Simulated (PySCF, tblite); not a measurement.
**C7H18BP: geometry, infrared bands and NMR shifts**

Aim: predict the infrared bands and NMR shifts of C7H18BP (`[BH3-][P@@H+]1[C@H](C(C)C)[C@@H]1CC`).

Programs: tblite 0.8.0 and PySCF 2.14.0, with density-fitted response routines of our own. Each step states its level of theory. These are calculated values for one molecule in the gas phase, unless marked as measured. Atoms are numbered from 0 throughout.

## (1) Starting geometry

27 atoms, charge 0, multiplicity 1; geometry from: force field or distance geometry start.

Bonds of the start (Å): B0–P1 1.86, P1–C2 1.81, C2–C3 1.46, C3–C4 1.53, C3–C5 1.55, C2–C6 1.46, C6–C7 1.45, C7–C8 1.45, C6–P1 1.82, B0–H9 1.20, B0–H10 1.21, B0–H11 1.19, P1–H12 1.39, C2–H13 1.14, C3–H14 1.09, C4–H15 1.10, C4–H16 1.11, C4–H17 1.12, C5–H18 1.09, C5–H19 1.11, C5–H20 1.10, C6–H21 1.15, C7–H22 1.13, C7–H23 1.13, C8–H24 1.15, C8–H25 1.14, C8–H26 1.08.

## (2) Optimising the geometry with GFN2-xTB

The job: settings as JSON, then the geometry in Å.

```
{"job": {"kind": "relax", "xc": "GFN2-xTB", "basis": "xTB"}, "charge": 0, "multiplicity": 1}
B     -1.724700    -1.734600     0.670800
P     -0.508200    -1.518100    -0.715900
C      0.762500    -0.231300    -0.663200
C      1.291000     0.293700     0.598200
C      2.333600     1.380300     0.341100
C      2.177800    -0.863700     1.137000
C     -0.410800     0.141900    -1.443700
C     -1.578300     0.963400    -1.210000
C     -2.080600     1.342100     0.101700
H     -2.836200    -1.678400     0.218200
H     -1.676000    -2.837700     1.155000
H     -1.672300    -0.934800     1.551500
H     -0.274100    -2.627600    -1.525400
H      1.644100    -0.578000    -1.303500
H      0.628100     0.505500     1.430800
H      2.846800     1.155200    -0.606600
H      1.888600     2.392200     0.339400
H      3.084000     1.274200     1.166500
H      1.548700    -1.660300     1.539300
H      2.735600    -1.242000     0.251200
H      2.931900    -0.495600     1.852900
H     -0.240600     0.016000    -2.574600
H     -2.444900     0.465200    -1.742700
H     -1.463600     1.906400    -1.819400
H     -2.610500     2.351900    -0.046800
H     -2.976800     0.695600     0.396800
H     -1.395000     1.545000     0.913400
```

Launch:

```sh
> OMP_NUM_THREADS=1 python probes_run.py task.json out
```

The driver reads the jobs from task.json and runs them one after another.

Standard output:

```text
step      E/eV     max force
  0    -757.11175    4.267
  1    -757.86104    1.610
  2    -758.06836    0.983
  3    -758.25955    0.836
  4    -758.37979    0.679
  5    -758.44239    0.513
  6    -758.49210    0.510
  7    -758.53965    0.555
  8    -758.59182    0.668
  9    -758.63750    0.463
 10    -758.66530    0.310
 11    -758.68030    0.274
 12    -758.69417    0.319
 13    -758.71115    0.340
 14    -758.72866    0.278
 15    -758.74292    0.264
 16    -758.75401    0.220
 17    -758.76460    0.215
 18    -758.77651    0.247
 19    -758.79099    0.278
 20    -758.80936    0.277
 21    -758.83338    0.350
 22    -758.86328    0.492
 23    -758.89782    0.528
 24    -758.93405    0.400
 25    -758.96333    0.337
 26    -758.98660    0.302
 27    -759.00939    0.435
 28    -759.02749    0.368
 29    -759.03987    0.243
 30    -759.04865    0.209
 31    -759.05284    0.207
 32    -759.05888    0.180
 33    -759.06251    0.121
 34    -759.06843    0.118
 35    -759.07161    0.133
 36    -759.07627    0.148
 37    -759.07968    0.135
 38    -759.08350    0.126
 39    -759.08660    0.104
 40    -759.08919    0.103
 41    -759.09109    0.094
 42    -759.09261    0.082
 43    -759.09392    0.074
 44    -759.09508    0.078
 45    -759.09622    0.068
 46    -759.09751    0.079
 47    -759.09880    0.076
 48    -759.09976    0.066
 49    -759.10040    0.071
 50    -759.10103    0.065
 51    -759.10187    0.069
 52    -759.10275    0.064
 53    -759.10333    0.040
 54    -759.10360    0.038
 55    -759.10379    0.036
 56    -759.10403    0.040
 57    -759.10429    0.033
 58    -759.10450    0.030
 59    -759.10466    0.025
 60    -759.10481    0.025
 61    -759.10497    0.027
 62    -759.10515    0.029
 63    -759.10531    0.032
 64    -759.10544    0.026
 65    -759.10558    0.021
 66    -759.10572    0.026
 67    -759.10588    0.031
 68    -759.10606    0.028
 69    -759.10625    0.029
 70    -759.10642    0.024
 71    -759.10657    0.025
 72    -759.10674    0.029
 73    -759.10694    0.028
 74    -759.10716    0.031
 75    -759.10737    0.027
 76    -759.10754    0.028
 77    -759.10770    0.027
 78    -759.10786    0.026
 79    -759.10802    0.029
 80    -759.10820    0.037
 81    -759.10843    0.047
 82    -759.10870    0.040
 83    -759.10897    0.040
 84    -759.10919    0.035
 85    -759.10935    0.029
 86    -759.10952    0.028
 87    -759.10968    0.024
 88    -759.10982    0.022
 89    -759.10992    0.021
 90    -759.11002    0.024
 91    -759.11013    0.024
 92    -759.11025    0.023
 93    -759.11037    0.022
 94    -759.11046    0.019
 95    -759.11054    0.024
 96    -759.11063    0.022
 97    -759.11071    0.016
 98    -759.11078    0.019
 99    -759.11084    0.021
100    -759.11091    0.020
101    -759.11102    0.023
102    -759.11118    0.024
103    -759.11137    0.026
104    -759.11156    0.027
105    -759.11173    0.027
106    -759.11190    0.039
107    -759.11209    0.027
108    -759.11233    0.026
109    -759.11253    0.031
110    -759.11269    0.026
111    -759.11286    0.028
112    -759.11306    0.027
113    -759.11325    0.029
114    -759.11344    0.028
115    -759.11361    0.025
116    -759.11374    0.023
117    -759.11381    0.026
118    -759.11393    0.022
119    -759.11402    0.021
120    -759.11414    0.023
121    -759.11426    0.027
122    -759.11441    0.026
123    -759.11456    0.024
124    -759.11473    0.026
125    -759.11489    0.025
126    -759.11506    0.029
127    -759.11527    0.028
128    -759.11551    0.032
129    -759.11579    0.041
130    -759.11609    0.034
131    -759.11632    0.044
132    -759.11661    0.046
133    -759.11689    0.035
134    -759.11743    0.037
135    -759.11770    0.047
136    -759.11830    0.059
137    -759.11885    0.067
138    -759.11960    0.074
139    -759.12001    0.077
140    -759.12080    0.077
141    -759.12137    0.060
142    -759.12210    0.044
143    -759.12274    0.046
144    -759.12349    0.045
145    -759.12406    0.046
146    -759.12451    0.046
147    -759.12490    0.046
148    -759.12533    0.050
149    -759.12603    0.053
150    -759.12660    0.041
151    -759.12725    0.047
152    -759.12795    0.055
153    -759.12856    0.054
154    -759.12909    0.053
155    -759.12968    0.053
156    -759.13075    0.064
157    -759.13171    0.068
158    -759.13299    0.064
159    -759.13462    0.072
160    -759.13670    0.084
161    -759.13814    0.116
162    -759.13957    0.117
163    -759.14184    0.076
164    -759.14410    0.081
165    -759.14783    0.113
166    -759.14978    0.130
167    -759.15194    0.086
168    -759.15346    0.079
169    -759.15431    0.061
170    -759.15475    0.033
171    -759.15513    0.036
172    -759.15534    0.036
173    -759.15556    0.038
174    -759.15577    0.029
175    -759.15601    0.035
176    -759.15630    0.033
177    -759.15661    0.035
178    -759.15689    0.037
179    -759.15723    0.042
180    -759.15762    0.043
181    -759.15801    0.034
182    -759.15831    0.029
183    -759.15856    0.031
184    -759.15876    0.037
185    -759.15895    0.026
186    -759.15910    0.025
187    -759.15922    0.022
188    -759.15933    0.022
189    -759.15944    0.017
190    -759.15953    0.018
191    -759.15960    0.018
192    -759.15966    0.018
193    -759.15971    0.017
194    -759.15977    0.017
195    -759.15984    0.020
196    -759.15992    0.020
197    -759.16001    0.020
198    -759.16012    0.021
199    -759.16024    0.021
200    -759.16039    0.031
201    -759.16054    0.030
202    -759.16068    0.027
203    -759.16085    0.028
204    -759.16105    0.039
205    -759.16128    0.050
206    -759.16145    0.037
207    -759.16157    0.018
208    -759.16165    0.017
209    -759.16172    0.019
210    -759.16179    0.021
211    -759.16185    0.016
212    -759.16191    0.018
213    -759.16198    0.018
214    -759.16206    0.022
215    -759.16219    0.023
216    -759.16236    0.027
217    -759.16259    0.029
218    -759.16285    0.029
219    -759.16314    0.029
220    -759.16338    0.047
221    -759.16386    0.063
222    -759.16451    0.064
223    -759.16630    0.094
224    -759.16736    0.101
225    -759.16886    0.196
226    -759.17125    0.164
227    -759.17379    0.131
228    -759.17744    0.183
229    -759.17851    0.195
230    -759.18318    0.134
231    -759.18603    0.259
232    -759.18884    0.107
233    -759.19116    0.088
234    -759.19459    0.159
235    -759.19622    0.086
236    -759.19838    0.091
237    -759.20001    0.139
238    -759.20121    0.128
239    -759.20287    0.145
240    -759.20522    0.110
241    -759.20711    0.114
242    -759.20932    0.145
243    -759.21083    0.120
244    -759.21269    0.143
245    -759.21462    0.097
246    -759.21734    0.091
247    -759.21990    0.117
248    -759.22252    0.109
249    -759.22479    0.100
250    -759.22720    0.103
251    -759.22778    0.223
252    -759.23105    0.120
253    -759.23355    0.107
254    -759.23892    0.089
255    -759.24153    0.168
256    -759.24395    0.121
257    -759.24811    0.125
258    -759.25238    0.099
259    -759.25581    0.141
260    -759.25595    0.225
261    -759.26069    0.095
262    -759.26239    0.076
263    -759.26470    0.123
264    -759.26617    0.103
265    -759.26773    0.062
266    -759.26923    0.069
267    -759.27033    0.065
268    -759.27135    0.103
269    -759.27233    0.047
270    -759.27334    0.055
271    -759.27395    0.049
272    -759.27464    0.056
273    -759.27546    0.072
274    -759.27640    0.078
275    -759.27723    0.051
276    -759.27775    0.038
277    -759.27814    0.047
278    -759.27854    0.052
279    -759.27906    0.034
280    -759.27966    0.036
281    -759.28022    0.039
282    -759.28068    0.050
283    -759.28112    0.041
284    -759.28155    0.038
285    -759.28198    0.036
286    -759.28241    0.033
287    -759.28281    0.041
288    -759.28312    0.040
289    -759.28336    0.031
290    -759.28353    0.027
291    -759.28366    0.019
292    -759.28376    0.017
293    -759.28383    0.018
294    -759.28389    0.015
295    -759.28393    0.011
296    -759.28396    0.009
```

The steps of the relaxation: (not every step is listed)

| step | energy from step 0 (eV) | largest force (eV/Å) |
| --- | --- | --- |
| 0 | 0.0000 | 4.2667 |
| 1 | -0.7493 | 1.6101 |
| 2 | -0.9566 | 0.9826 |
| 3 | -1.1478 | 0.8358 |
| 4 | -1.2680 | 0.6794 |
| 5 | -1.3306 | 0.5131 |
| 6 | -1.3804 | 0.5101 |
| 7 | -1.4279 | 0.5551 |
| 8 | -1.4801 | 0.6682 |
| 36 | -1.9645 | 0.1481 |
| 64 | -1.9937 | 0.0256 |
| 92 | -1.9985 | 0.0226 |
| 120 | -2.0024 | 0.0234 |
| 148 | -2.0136 | 0.0495 |
| 176 | -2.0445 | 0.0328 |
| 204 | -2.0493 | 0.0393 |
| 232 | -2.0771 | 0.1073 |
| 260 | -2.1442 | 0.2254 |
| 288 | -2.1714 | 0.0396 |
| 291 | -2.1719 | 0.0192 |
| 292 | -2.1720 | 0.0169 |
| 293 | -2.1721 | 0.0178 |
| 294 | -2.1721 | 0.0149 |
| 295 | -2.1722 | 0.0107 |
| 296 | -2.1722 | 0.0088 |

Close pairs (by a distance rule), those that changed most:

```
  bond  before (Å)  after (Å)  change (Å)
 B0–P1       1.857      1.949      +0.091
 C7–C8       1.455      1.525      +0.070
 C2–C6       1.458      1.524      +0.066
 C6–C7       1.447      1.511      +0.064
C6–H21       1.151      1.087      -0.063
C8–H24       1.150      1.087      -0.063
C2–H13       1.143      1.088      -0.055
C8–H25       1.144      1.088      -0.055
```

The end geometry stands in the next job.

[end of part 1 of 2]

Timing: one of the runs behind this, the PBE0/pcSseg-1 NMR shielding run (27 atoms in its input), took 3.1 min of wall time on one thread (processor not recorded).
